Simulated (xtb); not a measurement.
# GFN2-xTB run of CH2F2GaN (SMILES F[C]1(F)[NH][GaH]1)

Wanted: a structure relaxation of CH2F2GaN. 

The results are computed with xtb 6.7.1 later snapshot.

2 further runs of the same task are left out: 2 set aside as unsound or not needed.

## (1) The system as given

The species is CH2F2GaN (7 atoms), meant as a singlet with charge 0. SMILES: `F[C]1(F)[NH][GaH]1`. The shape comes from a force field and isn't a relaxed structure. The run starts from this shape.

Bond lengths: F1–C2 1.435 Å, C2–F3 1.408 Å, C2–N4 1.453 Å, C2–Ga5 1.832 Å, N4–Ga5 1.484 Å, N4–H6 1.093 Å, Ga5–H7 1.671 Å. Some angles: F1–C2–F3 110.8°, F1–C2–N4 109.9°, F1–C2–Ga5 162.1°, F3–C2–N4 112.3°, F3–C2–Ga5 80.5°, N4–C2–Ga5 52.2°, C2–N4–Ga5 77.2°, C2–Ga5–N4 50.7°, C2–N4–H6 106.2°, Ga5–N4–H6 116.5°.

## (2) A structure relaxation at GFN2-xTB

input.xyz

```xyz
7

F      0.95410000    -1.21280000     1.11680000
C      0.24240000    -0.63140000     0.01490000
F     -0.96160000    -1.32080000    -0.22230000
N      0.02750000     0.78550000     0.25600000
Ga    -0.58960000     0.58120000    -1.07830000
H     -0.65790000     0.84940000     1.10490000
H      1.04640000     0.88080000    -1.23780000
```

The run is started by

```bash
$ xtb input.xyz --gfn 2 -c 0 -o extreme | tee run.log
```

What it wrote:

```text
* xtb version 6.7.1
[...]
          :  # basis functions                  28          :
[...]
          :  # electrons                        28          :
[...]
          :  Hamiltonian                  GFN2-xTB          :
[...]
          :  net charge                          0          :
          :  unpaired electrons                  0          :
[...]
   *** convergence criteria satisfied after 17 iterations ***
[...]
   *** GEOMETRY OPTIMIZATION CONVERGED AFTER 57 ITERATIONS ***
[...]
   *** convergence criteria satisfied after 3 iterations ***
[...]
         ::                     SUMMARY                     ::
         :::::::::::::::::::::::::::::::::::::::::::::::::::::
         :: total energy             -16.836587625584 Eh    ::
         :: gradient norm              0.000036561019 Eh/a0 ::
         :: HOMO-LUMO gap              2.789859931530 eV    ::
         ::.................................................::
         :: SCC energy               -16.936667643354 Eh    ::
         :: -> isotropic ES            0.049748089053 Eh    ::
         :: -> anisotropic ES          0.001797929509 Eh    ::
         :: -> anisotropic XC          0.004793014281 Eh    ::
         :: -> dispersion             -0.003407926690 Eh    ::
         :: repulsion energy           0.100080017771 Eh    ::
         :: add. restraining           0.000000000000 Eh    ::
         :: total charge               0.000000000000 e     ::
         :::::::::::::::::::::::::::::::::::::::::::::::::::::
[...]
        14        2.0000           -0.3868917             -10.5279 (HOMO)
        15                         -0.2843662              -7.7380 (LUMO)
[...]
     #   Z          covCN         q      C6AA      α(0)
     1   9          0.786    -0.188    11.114     3.938
     2   6          2.620     0.246    22.880     7.824
     3   9          0.688    -0.411    13.683     4.367
     4   7          1.873    -0.251    27.388     7.758
     5  31          0.789     0.278   323.367    45.999
     6   1          0.860     0.197     1.122     1.659
     7   1          0.925     0.129     1.539     1.940
[...]
     #   Z sym  total        # sym  WBO       # sym  WBO       # sym  WBO
 ---------------------------------------------------------------------------
     1   9      1.168 --     2      0.998     4      0.137
     2   6      3.876 --     4      1.931     1      0.998     7      0.929
     3   9      1.059 --     5      1.050
     4   7      3.234 --     2      1.931     6      0.924     5      0.232
                             1      0.137
     5  31      1.311 --     3      1.050     4      0.232
     6   1      0.961 --     4      0.924
     7   1      0.983 --     2      0.929
 ---------------------------------------------------------------------------
[...]
molecular dipole:
                 x           y           z       tot (Debye)
 q only:       -0.447       0.806       0.781
   full:       -0.320       0.821       0.926       3.249
molecular quadrupole (traceless):
[...]
          | TOTAL ENERGY              -16.836587625584 Eh   |
          | GRADIENT NORM               0.000036561019 Eh/α |
          | HOMO-LUMO GAP               2.789859931530 eV   |
           -------------------------------------------------
[...]
```

Standard error:

```text
normal termination of xtb
```

Run time: 0.14 s. Hardware: 1 thread of Arm Neoverse V2, shared host.

Steps, from the record of the run:

| step | energy from the first frame kept (eV) |
| --- | --- |
| 0 | 0.0000 |
| 3 | -4.9977 |
| 6 | -7.1116 |
| 9 | -8.0137 |
| 12 | -8.5024 |
| 15 | -8.7667 |
| 18 | -9.1461 |
| 21 | -9.7496 |
| 24 | -9.8272 |
| 27 | -9.8408 |
| 30 | -9.8489 |
| 33 | -9.8535 |
| 36 | -9.8585 |
| 39 | -9.8614 |
| 42 | -9.8636 |
| 45 | -9.8642 |
| 48 | -9.8649 |
| 51 | -9.8652 |
| 54 | -9.8652 |
| 56 | -9.8652 |

After the run. Bond lengths: F1–C2 1.337 Å, C2–N4 1.240 Å, F3–Ga5 1.837 Å, N4–H6 1.019 Å, C2–H7 1.082 Å. Angles: F1–C2–N4 123.7°, F1–C2–H7 113.0°, N4–C2–H7 123.3°, C2–N4–H6 115.8°.

## (3) What came out

Level: GFN2-xTB.

| quantity | value |
| --- | --- |
| total energy at the end | -16.83659 Eh |
| dipole moment | 3.25 D |
| HOMO energy | -10.53 eV |
| LUMO energy | -7.74 eV |
| HOMO–LUMO gap | 2.79 eV |
| dispersion energy | -8.95 kJ/mol |
| mean polarisability (D4 model) | 73.5 bohr³ |

**Reading.** At the final geometry: Bond lengths: F1–C2 1.337 Å, C2–N4 1.240 Å, F3–Ga5 1.837 Å, N4–H6 1.019 Å, C2–H7 1.082 Å. Angles: F1–C2–N4 123.7°, F1–C2–H7 113.0°, N4–C2–H7 123.3°, C2–N4–H6 115.8°. The optimisation took 57 steps and changed the energy by -9.865 eV. Bonds broke or formed on the way.
